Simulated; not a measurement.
# SrPt2: one candidate of a structure search, part 3 of 4

Where does this trial cell of SrPt2 go when cell and atoms are let free?

DFT PBE, scalar-relativistic, plane waves, PAW. The steps go on from the part before.

**5. Full relaxation**

The end of the coarse run is made exact in the group found at a tolerance of 0.06 Å and reduced to its primitive cell.

Input file input.yaml:

```yaml
crystal:
  lattice:
    - [3.1503681115, 0.0, 0.0]
    - [-1.5751840557, 2.7282988158, 0.0]
    - [0.0, 0.0, 7.1042516444]
  atoms:
    - { symbol: Sr, position: [0.0, 0.0, 0.5] }
    - { symbol: Pt, position: [0.3333333333, 0.6666666667, 0.8392163263] }
    - { symbol: Pt, position: [0.6666666667, 0.3333333333, 0.1607836737] }
basis:
  ecutwfc: 420
kpoints:
  mp_grid: { grid: [18, 18, 8] }
hamiltonian:
  xc: pbe
scf:
  occupations: { method: gaussian, width: 0.1 }
output:
  forces: true
  stress: true
  eigenvalues: true
  write_density: true
  write_potential: true
  elf: true
  volumetric_format: npy
relax:
  adjacent_minimum: "off"
  f_tol: 0.01
  max_steps: 80
  cell: { stress_tol: 0.05 }
```

The run is started by

```bash
$ dft run input.yaml --threads 1 --pin off --max-ram 2048MiB --backend cpu --events-out ev --progress --plain --runs-dir out
```

Log:

```text
Warning: RAYON_NUM_THREADS=1 ignored (pool sized by the plan → 1); use --threads N
Engine: dft, aarch64-unknown-linux-gnu
Pseudopotentials: kind: paw
Pseudopotential: Sr, paw, valence charge 10, recommended cutoff 420 eV (normal), Sr.paw
Pseudopotential: Pt, paw, valence charge 18, recommended cutoff 420 eV (normal), Pt.paw
Functional definition: PBE
  parameter kappa = 0.804
  parameter beta = 0.06672455060314922
  exchange = pbe_x(kappa = kappa, mu = beta*pi^2/3)
  correlation = pbe_c(beta = beta)
Crystal: 3 atoms, lattice volume = 61.062 Å³
Basis set: ecut = 420 eV, 1163 PW (Γ), exchange–correlation on 48×48×96 points (8 copies of the dense FFT grid, shifted against one another)
Bands: 28, of which v1, the nominal top of the filled ones, is band 23 counted from 1 (22 counted from 0)
Symmetry: 12 space group operations
Space group: P-3m1 (ITA 164), of the structure as read, at distance tolerance 3.9e-5 Å
k-points: 266 of 2592
Non-local potential: Sr, projectors of the file, l = 0: 3, l = 1: 2, l = 2: 2
Non-local potential: Pt, projectors of the file, l = 0: 3, l = 1: 2, l = 2: 2, l = 3: 1
PAW form: soft (Blöchl's): semilocal exchange-correlation on the pseudo side does not see the compensation charge
PAW one-centre angular grid: Sr, 110 points (default); XC on 64 Gauss nodes
PAW one-centre angular grid: Pt, 590 points (default); XC on 64 Gauss nodes
Initial density: superposition of atomic densities (neutral atoms: chi_scale 0, normalization atom), corrected by the library's trained network
Initial wavefunctions: pseudopotential atomic-orbital guess
Functional: x = pbe(κ = 0.804, μ = 0.2195149727645171), c = pbe(β = 0.06672455060314922)
SCF iter   1: F=—  HF=-28589.700173 eV  |F-HF|=—  |Δ(HF+E_count)|=         —  Δρ=6.02e-3  dr2=7.40e-2  ethr=1.77e-3  ⟨swp⟩=7.0  Hψ=36810  notcnv=0
preconditioner: auto → Kerker (q_TF=auto, 2.602 Å⁻¹)  [metal: Δε(μ)=0.037 eV  Ē_g=8.560 eV  σ=0.100 eV  W_gap=0.21  n_scr=22 (ndim 8)  ℏωp=25.1 eV  f_vac=0.000  D(μ)=1.02/eV (n_scr^D=2)]
SCF iter   2: F=—  HF=-28589.701283 eV  |F-HF|=—  |Δ(HF+E_count)|=   1.11e-3  Δρ=2.63e-3  dr2=6.51e-3  ethr=1.61e-4  ⟨swp⟩=1.1  Hψ=9604  notcnv=0  defer=1
SCF iter   3: F=—  HF=-28589.700893 eV  |F-HF|=—  |Δ(HF+E_count)|=   3.90e-4  Δρ=1.14e-3  dr2=1.89e-3  ethr=1.42e-5  ⟨swp⟩=1.8  Hψ=9312  notcnv=0  defer=1
SCF iter   4: F=—  HF=-28589.700760 eV  |F-HF|=—  |Δ(HF+E_count)|=   1.33e-4  Δρ=2.84e-4  dr2=1.44e-4  ethr=4.11e-6  ⟨swp⟩=2.2  Hψ=9399  notcnv=0  defer=1
SCF iter   5: F=—  HF=-28589.700755 eV  |F-HF|=—  |Δ(HF+E_count)|=   4.42e-6  Δρ=6.39e-5  dr2=8.54e-6  ethr=3.14e-7  ⟨swp⟩=1.8  Hψ=8726  notcnv=0  defer=1
SCF iter   6: F=—  HF=-28589.700752 eV  |F-HF|=—  |Δ(HF+E_count)|=   3.42e-6  Δρ=2.22e-5  dr2=2.30e-6  ethr=1.86e-8  ⟨swp⟩=1.6  Hψ=8232  notcnv=0  defer=1
SCF iter   7: F=—  HF=-28589.700752 eV  |F-HF|=—  |Δ(HF+E_count)|=   2.16e-7  Δρ=9.38e-6  dr2=2.64e-7  ethr=5.01e-9  ⟨swp⟩=1.4  Hψ=7696  notcnv=0  defer=1
SCF iter   8: F=-28589.700752 eV  HF=-28589.700752 eV  |F-HF|=2.30e-8  |Δ(HF+E_count)|=   2.07e-8  Δρ=2.53e-6  dr2=2.57e-8  ethr=2.17e-10  ⟨swp⟩=11.4  Hψ=51611  notcnv=0
SCF 1 converged in 8 iterations: F = -28589.700752 eV  dr2 = 2.57e-8
relax step   1: F+E_penalty+E_count = -28589.70075162 eV  Δ(F+E_penalty+E_count) = +0.000e0 eV  max|allowed force component| = 9.404e-2 eV/Å  Δτ_max = 0.0000 Å  P = +0.188 GPa  Ω = 61.062 Å³  (8 SCF iters, dr2 threshold 1.00e-7 eV, accepted)
Crystal: 3 atoms, lattice volume = 61.431 Å³
Initial density: handed on by an earlier stage of this run
Initial wavefunctions: those handed on with the density
iter 1 solved again at ethr=2.55e-5 eV; its pass at ethr=3.10e-3 eV (dr2=1.17e-2 eV) is discarded
SCF iter   1: F=—  HF=-28589.704287 eV  |F-HF|=—  |Δ(HF+E_count)|=         —  Δρ=3.16e-3  dr2=1.17e-2  ethr=2.55e-5  ⟨swp⟩=1.0  Hψ=36961  notcnv=0
preconditioner: auto → Kerker (q_TF=auto, 2.600 Å⁻¹)  [metal: Δε(μ)=0.042 eV  Ē_g=8.527 eV  σ=0.100 eV  W_gap=0.23  n_scr=22 (ndim 8)  ℏωp=25.1 eV  f_vac=0.000  D(μ)=1.12/eV (n_scr^D=4)]
SCF iter   2: F=—  HF=-28589.703170 eV  |F-HF|=—  |Δ(HF+E_count)|=   1.12e-3  Δρ=1.67e-3  dr2=4.00e-3  ethr=2.55e-5  ⟨swp⟩=1.0  Hψ=7448  notcnv=0
SCF iter   3: F=—  HF=-28589.702587 eV  |F-HF|=—  |Δ(HF+E_count)|=   5.82e-4  Δρ=2.39e-4  dr2=1.89e-4  ethr=8.70e-6  ⟨swp⟩=1.1  Hψ=7470  notcnv=0
SCF iter   4: F=—  HF=-28589.702569 eV  |F-HF|=—  |Δ(HF+E_count)|=   1.80e-5  Δρ=9.13e-5  dr2=6.86e-6  ethr=4.12e-7  ⟨swp⟩=1.9  Hψ=8226  notcnv=0
iter 5 did not close the SCF: its close was put off for the readings that it lacked (scf_convergence_deferred on its scf_iter line)
SCF iter   5: F=-28589.702569 eV  HF=-28589.702569 eV  |F-HF|=1.10e-8  |Δ(HF+E_count)|=   6.29e-7  Δρ=1.96e-5  dr2=2.64e-7  ethr=1.49e-8  ⟨swp⟩=2.1  Hψ=9489  notcnv=0
SCF iter   6: F=-28589.702569 eV  HF=-28589.702569 eV  |F-HF|=3.45e-9  |Δ(HF+E_count)|=   5.51e-8  Δρ=5.39e-6  dr2=1.55e-8  ethr=5.75e-10  ⟨swp⟩=7.9  Hψ=51907  notcnv=0
SCF 2 converged in 6 iterations: F = -28589.702569 eV  dr2 = 1.55e-8
relax step   2: F+E_penalty+E_count = -28589.70256885 eV  Δ(F+E_penalty+E_count) = -1.817e-3 eV  max|allowed force component| = 5.546e-2 eV/Å  Δτ_max = 0.0172 Å  P = -0.077 GPa  Ω = 61.431 Å³  energy of the carried Pulay correction = -7.903e-5 eV  (6 SCF iters, dr2 threshold 3.00e-7 eV, accepted)
Crystal: 3 atoms, lattice volume = 61.624 Å³
Basis set: ecut = 420 eV, 1175 PW (Γ), exchange–correlation on 48×48×96 points (8 copies of the dense FFT grid, shifted against one another)
iter 1 solved again at ethr=6.80e-6 eV; its pass at ethr=3.10e-3 eV (dr2=3.13e-3 eV) is discarded
SCF iter   1: F=—  HF=-28589.703864 eV  |F-HF|=—  |Δ(HF+E_count)|=         —  Δρ=1.30e-3  dr2=3.36e-3  ethr=6.80e-6  ⟨swp⟩=2.0  Hψ=37802  notcnv=0
preconditioner: auto → Kerker (q_TF=auto, 2.599 Å⁻¹)  [metal: Δε(μ)=0.023 eV  Ē_g=8.511 eV  σ=0.100 eV  W_gap=0.13  n_scr=22 (ndim 8)  ℏωp=25.0 eV  f_vac=0.000  D(μ)=1.14/eV (n_scr^D=4)]
SCF iter   2: F=—  HF=-28589.703586 eV  |F-HF|=—  |Δ(HF+E_count)|=   2.78e-4  Δρ=5.83e-4  dr2=8.50e-4  ethr=6.80e-6  ⟨swp⟩=1.0  Hψ=7448  notcnv=0
SCF iter   3: F=—  HF=-28589.703492 eV  |F-HF|=—  |Δ(HF+E_count)|=   9.40e-5  Δρ=1.21e-4  dr2=3.96e-5  ethr=1.85e-6  ⟨swp⟩=1.0  Hψ=7453  notcnv=0
SCF iter   4: F=—  HF=-28589.703495 eV  |F-HF|=—  |Δ(HF+E_count)|=   3.08e-6  Δρ=3.78e-5  dr2=1.56e-6  ethr=8.61e-8  ⟨swp⟩=1.6  Hψ=7704  notcnv=0
iter 5 did not close the SCF: its close was put off for the readings that it lacked (scf_convergence_deferred on its scf_iter line)
SCF iter   5: F=-28589.703495 eV  HF=-28589.703495 eV  |F-HF|=1.56e-8  |Δ(HF+E_count)|=   1.03e-7  Δρ=9.85e-6  dr2=8.15e-8  ethr=3.39e-9  ⟨swp⟩=2.4  Hψ=11107  notcnv=0
SCF iter   6: F=-28589.703495 eV  HF=-28589.703495 eV  |F-HF|=7.64e-10  |Δ(HF+E_count)|=   1.47e-8  Δρ=2.40e-6  dr2=3.23e-9  ethr=1.77e-10  ⟨swp⟩=7.2  Hψ=49481  notcnv=0
SCF 3 converged in 6 iterations: F = -28589.703495 eV  dr2 = 3.23e-9
relax step   3: F+E_penalty+E_count = -28589.70349521 eV  Δ(F+E_penalty+E_count) = -9.264e-4 eV  max|allowed force component| = 3.394e-4 eV/Å  Δτ_max = 0.0022 Å  P = -0.068 GPa  Ω = 61.624 Å³  energy of the carried Pulay correction = -1.202e-4 eV  (6 SCF iters, dr2 threshold 3.00e-7 eV, accepted)
Crystal: 3 atoms, lattice volume = 61.605 Å³
iter 1 solved again at ethr=1.83e-7 eV; its pass at ethr=3.10e-3 eV (dr2=8.42e-5 eV) is discarded
SCF iter   1: F=—  HF=-28589.703536 eV  |F-HF|=—  |Δ(HF+E_count)|=         —  Δρ=1.98e-4  dr2=6.37e-5  ethr=1.83e-7  ⟨swp⟩=3.0  Hψ=37361  notcnv=0
preconditioner: auto → Kerker (q_TF=auto, 2.599 Å⁻¹)  [metal: Δε(μ)=0.023 eV  Ē_g=8.505 eV  σ=0.100 eV  W_gap=0.13  n_scr=22 (ndim 8)  ℏωp=25.0 eV  f_vac=0.000  D(μ)=1.15/eV (n_scr^D=4)]
SCF iter   2: F=—  HF=-28589.703539 eV  |F-HF|=—  |Δ(HF+E_count)|=   2.34e-6  Δρ=1.09e-4  dr2=1.97e-5  ethr=1.39e-7  ⟨swp⟩=1.0  Hψ=7450  notcnv=0
SCF iter   3: F=—  HF=-28589.703535 eV  |F-HF|=—  |Δ(HF+E_count)|=   3.51e-6  Δρ=1.97e-5  dr2=9.01e-7  ethr=4.27e-8  ⟨swp⟩=2.3  Hψ=9451  notcnv=0
iter 4 did not close the SCF: its close was put off for the readings that it lacked (scf_convergence_deferred on its scf_iter line)
SCF iter   4: F=-28589.703535 eV  HF=-28589.703535 eV  |F-HF|=1.17e-8  |Δ(HF+E_count)|=   1.98e-7  Δρ=6.90e-6  dr2=3.36e-8  ethr=1.96e-9  ⟨swp⟩=2.0  Hψ=9688  notcnv=0
iter 5 did not close the SCF: its close was put off for the readings that it lacked (scf_convergence_deferred on its scf_iter line)
SCF iter   5: F=-28589.703535 eV  HF=-28589.703535 eV  |F-HF|=4.77e-10  |Δ(HF+E_count)|=   3.35e-9  Δρ=1.75e-6  dr2=2.20e-9  ethr=7.31e-11  ⟨swp⟩=2.0  Hψ=10504  notcnv=0
SCF iter   6: F=-28589.703535 eV  HF=-28589.703535 eV  |F-HF|=4.00e-11  |Δ(HF+E_count)|=  1.82e-11  Δρ=4.77e-7  dr2=1.58e-10  ethr=4.78e-12  ⟨swp⟩=5.9  Hψ=43594  notcnv=0
SCF 4 converged in 6 iterations: F = -28589.703535 eV  dr2 = 1.58e-10
relax step   4: F+E_penalty+E_count = -28589.70353483 eV  Δ(F+E_penalty+E_count) = -3.962e-5 eV  max|allowed force component| = 7.067e-4 eV/Å  Δτ_max = 0.0008 Å  P = +0.052 GPa  Ω = 61.605 Å³  energy of the carried Pulay correction = -1.160e-4 eV  (6 SCF iters, dr2 threshold 7.88e-8 eV, accepted)
Crystal: 3 atoms, lattice volume = 61.644 Å³
iter 1 solved again at ethr=2.76e-7 eV; its pass at ethr=3.10e-3 eV (dr2=1.27e-4 eV) is discarded
SCF iter   1: F=—  HF=-28589.703538 eV  |F-HF|=—  |Δ(HF+E_count)|=         —  Δρ=2.04e-4  dr2=1.31e-4  ethr=2.76e-7  ⟨swp⟩=1.0  Hψ=29998  notcnv=0
preconditioner: auto → Kerker (q_TF=auto, 2.598 Å⁻¹)  [metal: Δε(μ)=0.021 eV  Ē_g=8.504 eV  σ=0.100 eV  W_gap=0.12  n_scr=22 (ndim 8)  ℏωp=25.0 eV  f_vac=0.000  D(μ)=1.15/eV (n_scr^D=4)]
SCF iter   2: F=—  HF=-28589.703530 eV  |F-HF|=—  |Δ(HF+E_count)|=   7.23e-6  Δρ=9.52e-5  dr2=4.05e-5  ethr=2.76e-7  ⟨swp⟩=1.0  Hψ=7448  notcnv=0
SCF iter   3: F=—  HF=-28589.703536 eV  |F-HF|=—  |Δ(HF+E_count)|=   5.95e-6  Δρ=2.32e-5  dr2=1.45e-6  ethr=8.80e-8  ⟨swp⟩=1.1  Hψ=7470  notcnv=0
SCF iter   4: F=—  HF=-28589.703532 eV  |F-HF|=—  |Δ(HF+E_count)|=   4.73e-6  Δρ=7.02e-6  dr2=4.10e-8  ethr=3.15e-9  ⟨swp⟩=2.1  Hψ=9631  notcnv=0
iter 5 did not close the SCF: its close was put off for the readings that it lacked (scf_convergence_deferred on its scf_iter line)
SCF iter   5: F=-28589.703532 eV  HF=-28589.703532 eV  |F-HF|=1.33e-9  |Δ(HF+E_count)|=   1.70e-9  Δρ=1.73e-6  dr2=2.95e-9  ethr=8.91e-11  ⟨swp⟩=2.1  Hψ=10363  notcnv=0
SCF iter   6: F=-28589.703532 eV  HF=-28589.703532 eV  |F-HF|=5.09e-11  |Δ(HF+E_count)|=  2.91e-11  Δρ=5.10e-7  dr2=1.24e-10  ethr=6.41e-12  ⟨swp⟩=6.0  Hψ=45132  notcnv=0
SCF 5 converged in 6 iterations: F = -28589.703532 eV  dr2 = 1.24e-10
relax step   5: F+E_penalty+E_count = -28589.70353169 eV  Δ(F+E_penalty+E_count) = +3.138e-6 eV  max|allowed force component| = 5.996e-4 eV/Å  Δτ_max = 0.0000 Å  P = -0.006 GPa  Ω = 61.644 Å³  energy of the carried Pulay correction = -1.244e-4 eV  (6 SCF iters, dr2 threshold 1.37e-8 eV, accepted)
Initial wavefunctions: pseudopotential atomic-orbital guess (no wavefunctions were taken with the density)
iter 1 solved again at ethr=1.96e-5 eV; its pass at ethr=3.10e-3 eV (dr2=9.01e-3 eV) is discarded
SCF iter   1: F=—  HF=-28589.703614 eV  |F-HF|=—  |Δ(HF+E_count)|=         —  Δρ=5.22e-5  dr2=5.02e-7  ethr=1.96e-5  ⟨swp⟩=2.1  Hψ=49265  notcnv=0
eigensolver tolerance schedule: the retry pair's looser diagonalisation over-reported the residual by 17961.33 of it (diagonalisation noise at an unbounded share of the residual, at the tolerance the schedule requests for it); recorded, not acted on — ethr = c·dr2/N_el stays at c = 1.0e-1
preconditioner: auto → Kerker (q_TF=auto, 2.598 Å⁻¹)  [metal: Δε(μ)=0.023 eV  Ē_g=8.502 eV  σ=0.100 eV  W_gap=0.13  n_scr=22 (ndim 8)  ℏωp=25.0 eV  f_vac=0.000  D(μ)=1.15/eV (n_scr^D=4)]
SCF iter   2: F=—  HF=-28589.703649 eV  |F-HF|=—  |Δ(HF+E_count)|=   3.53e-5  Δρ=2.68e-5  dr2=1.16e-7  ethr=1.09e-9  ⟨swp⟩=4.0  Hψ=21547  notcnv=0
SCF iter   3: F=—  HF=-28589.703650 eV  |F-HF|=—  |Δ(HF+E_count)|=   9.46e-7  Δρ=1.45e-5  dr2=2.86e-8  ethr=2.51e-10  ⟨swp⟩=1.0  Hψ=7449  notcnv=0
SCF iter   4: F=—  HF=-28589.703650 eV  |F-HF|=—  |Δ(HF+E_count)|=   4.10e-7  Δρ=1.09e-6  dr2=5.51e-10  ethr=6.22e-11  ⟨swp⟩=2.3  Hψ=13472  notcnv=0
SCF iter   5: F=—  HF=-28589.703650 eV  |F-HF|=—  |Δ(HF+E_count)|=   1.43e-9  Δρ=2.31e-7  dr2=9.67e-11  ethr=1.20e-12  ⟨swp⟩=1.1  Hψ=7602  notcnv=0
SCF iter   6: F=-28589.703650 eV  HF=-28589.703650 eV  |F-HF|=2.91e-11  |Δ(HF+E_count)|=  3.64e-12  Δρ=1.17e-7  dr2=2.36e-11  ethr=1.00e-12  ⟨swp⟩=6.6  Hψ=35550  notcnv=0
SCF 6 converged in 6 iterations: F = -28589.703650 eV  dr2 = 2.36e-11
relax step   6: F+E_penalty+E_count = -28589.70365032 eV  Δ(F+E_penalty+E_count) = -1.186e-4 eV  max|allowed force component| = 5.833e-4 eV/Å  Δτ_max = 0.0000 Å  P = -0.008 GPa  Ω = 61.644 Å³  stress off target by 9.77e-3 GPa  SCF on the basis re-selected at this cell (its energy is not comparable with the rows above)  (6 SCF iters)
basis re-selected at this cell: Δ(F+E_penalty+E_count) = -1.186e-4 eV, ΔP = -0.002 GPa vs the last step (what re-selecting the basis moved, of the pressure what is left beyond the Pulay correction that the steps carried, after the strain that the cell walked since its last selection, with what the two solves' SCF thresholds leave and, on support functions, any second-order correction that the steps lacked; it is no measure of the basis error at this ecutwfc). This SCF's stress stands 9.77e-3 GPa from its target on what of the cell is left free (relax.cell.stress_tol is 5.00e-2 GPa) and its largest allowed force component is 5.83e-4 eV/Å (relax.f_tol is 1.00e-2 eV/Å): within both
SCF converged after 6 iterations
Free energy (F): -28589.703650 eV
Harris-Foulkes:  -28589.703650 eV  (|F-HF|=2.91e-11)
Internal energy: -28589.697892 eV  (E = F + TS)
E sigma→0 (E₀):  -28589.700771 eV
Entropy (-TS):   -0.005758 eV (-1.919 meV/atom)
Fermi energy:    15.512749 eV
--- Per-component energies (eV) ---
  E_band       = -519.168734
  E_kinetic    = 1523.944084
  E_local      = -4879.668308  (includes V_loc(G=0)·N_el)
  E_nonlocal   = 604.322743
  E_hartree    = 1809.213665
  E_xc         = -696.647004
  E_vxc        = -767.261457  (∫ρ·V_xc dr)
  E_paw        = -21603.461690  (= ΣΔE_a)
  E_vpaw       = -618.933828  (= ΣTr[D̂ρ^β])
  E_aug_tail   = 0.000400  (compensation charges beyond the density's cutoff)
  E_ewald      = -5347.401782
  E_smearing   = -0.005758  (= −TS)
  E_closure    = -0.000000  (closes the sum)
  Σ components = -28589.703650   (vs F -28589.703650, Δ=0.00e0)
--- Forces (eV/Å), atoms counted from 1 ---
  atom   1  Sr     0.00000000    -0.00000000     0.00000000
  atom   2  Pt     0.00000000    -0.00000000     0.00058333
  atom   3  Pt    -0.00000000     0.00000000    -0.00058333
  max |Σ_I F_I| component: 1.08e-19 eV/Å
--- Stress (GPa, compression-positive) ---
       -0.009771      -0.000000       0.000000
       -0.000000      -0.009771      -0.000000
        0.000000      -0.000000      -0.004175
  P = ⅓ Tr σ = -0.0079 GPa (-0.079 kbar)
--- Band table (eV; the first three rows and the last of 266) ---
  k-point 0: bands = ["-81.8979", "-81.8891", "-36.2158", "-36.0905", "-36.0905", "-36.0857", "-36.0600", "-36.0600", "-19.6500", "-1.6619", "-0.8074", "-0.8074", "8.6094", "10.8880", "12.6728", "13.0109", "13.0109", "13.1384", "13.1384", "14.1734", "14.1734", "14.6689", "14.7559", "14.9940", "14.9940", "18.0916", "19.7388", "19.7388"]
  k-point 1: bands = ["-81.8979", "-81.8891", "-36.2158", "-36.0905", "-36.0905", "-36.0857", "-36.0600", "-36.0600", "-19.6500", "-1.6633", "-0.8074", "-0.8074", "8.6709", "10.8498", "12.6335", "13.0224", "13.0224", "13.1340", "13.1340", "14.0270", "14.1836", "14.1836", "14.9665", "14.9665", "15.4818", "18.0842", "19.7452", "19.7452"]
  k-point 2: bands = ["-81.8979", "-81.8891", "-36.2157", "-36.0905", "-36.0905", "-36.0858", "-36.0600", "-36.0600", "-19.6499", "-1.6668", "-0.8075", "-0.8075", "8.8389", "10.7335", "12.4916", "13.0513", "13.0513", "13.1234", "13.1234", "13.5796", "14.2093", "14.2093", "14.8981", "14.8981", "16.1781", "18.0828", "19.7597", "19.7597"]
  k-point 265: bands = ["-81.8905", "-81.8905", "-36.1780", "-36.1780", "-36.1524", "-36.1018", "-36.0901", "-36.0901", "-19.2589", "-2.2992", "-2.2992", "-1.1571", "12.0281", "12.0281", "12.0297", "12.8455", "12.8455", "13.1517", "13.1905", "14.3322", "14.3322", "14.6272", "16.8954", "16.8954", "18.5186", "18.5186", "20.4806", "21.3369"]
--- Relaxed structure (5 steps of the walk, 5 accepted, 1 SCFs on fresh bases) ---
  F+E_penalty+E_count = -28589.70365032 eV   max|allowed force component| = 5.833e-4 eV/Å   (the final SCF, on the basis selected at the relaxed cell)
  cell:  # Å, volume = 61.6441 Å³
    - [3.1777038511967035, -2.911800297248039e-11, 1.4380744615320943e-32]
    - [-1.5888519255731348, 2.75197226085455, -1.4970739476577205e-33]
    - [3.242936220982195e-32, 1.4824851295918606e-32, 7.049107117383557]
  atoms:
    - { symbol: Sr, position: [-5.066427119967369e-35, 7.353215907351939e-36, 0.5000000000000001] }
    - { symbol: Pt, position: [0.3333333333333333, 0.6666666666666666, 0.8414463048327595] }
    - { symbol: Pt, position: [0.6666666666666665, 0.3333333333333333, 0.15855369516724063] }
```

Wall time 1.8 min (1 thread of Arm Neoverse V2, shared host); peak memory 0.59 GiB.

Relaxation path:

| step | E - E(step 1) (eV/cell) | largest force component (eV/Å) | pressure (GPa) | volume (Å³) |
| --- | --- | --- | --- | --- |
| 1 | 0.0000 | 0.0940 | 0.19 | 61.06 |
| 2 | -0.0018 | 0.0555 | -0.08 | 61.43 |
| 3 | -0.0027 | 0.0003 | -0.07 | 61.62 |
| 4 | -0.0028 | 0.0007 | 0.05 | 61.60 |
| 5 | -0.0028 | 0.0006 | -0.01 | 61.64 |
| 6 | -0.0029 | 0.0006 | -0.01 | 61.64 |

Step 1 is the start. Step 6 repeats the geometry before it on a plane-wave basis chosen anew for that cell, so its energy need not be comparable with the rows above.

|  | before | after | change |
| --- | --- | --- | --- |
| a (Å) | 3.150 | 3.178 | +0.9 % |
| b (Å) | 3.150 | 3.178 | +0.9 % |
| c (Å) | 7.104 | 7.049 | -0.8 % |
| volume (Å³/atom) | 20.35 | 20.55 | +1.0 % |
| shortest distance (Å) | 2.920 | 2.892 | -1.0 % |
| space group (0.01 Å) | P-3m1 | P-3m1 | same |

Forces and stress were held to the start's 12 operations: a distortion of lower symmetry was not tested.

Density in a lattice plane of the grid's cell (edges 3.18 and 7.05 Å, at 0.000 of the third edge), which holds Sr.

Ten even steps from ' ' (0.08 e/Å³) to '@' (2.62 e/Å³):
```
        ......      
      ..::::::..    
      ..::==::..    
      ..::--::..    
        ......      
                    
....              ..
**++::          ::++
@@@@**..      ..**@@
--%%%%::      ::%%%%
@@@@**..      ..**@@
**++::          ::++
....              ..
                    
        ......      
      ..::--::..    
      ..::==::..    
      ..::::::..    
        ......      
                    
```
Columns run along the first of these edges and rows up along the second, over one cell in 10 and 20 even steps from the bottom left corner. Atoms in the plane (fractional): Sr at (1.00, 0.50).

ELF in the same plane.

Ten even steps from '0' (0.00) to '9' (0.84):
```
1122232221
1222333222
2223343322
2233343332
2223333322
0112444211
5421242124
9973111379
5897101798
0498202894
5897101798
9973111379
5421242124
0112444211
2223333322
2233343332
2223343322
1222333222
1122232221
1112222211
```
Columns run along the first of these edges and rows up along the second, over one cell in 10 and 20 even steps from the bottom left corner. Atoms in the plane (fractional): Sr at (1.00, 0.50).

Both are smooth fields of the valence electrons: close to the nuclei they are not physical.

Outside the cores ELF peaks at 0.54 beside Pt, off the lines to its neighbours, 1.4 Å from Pt.

(Part 3 of 4 ends here.)
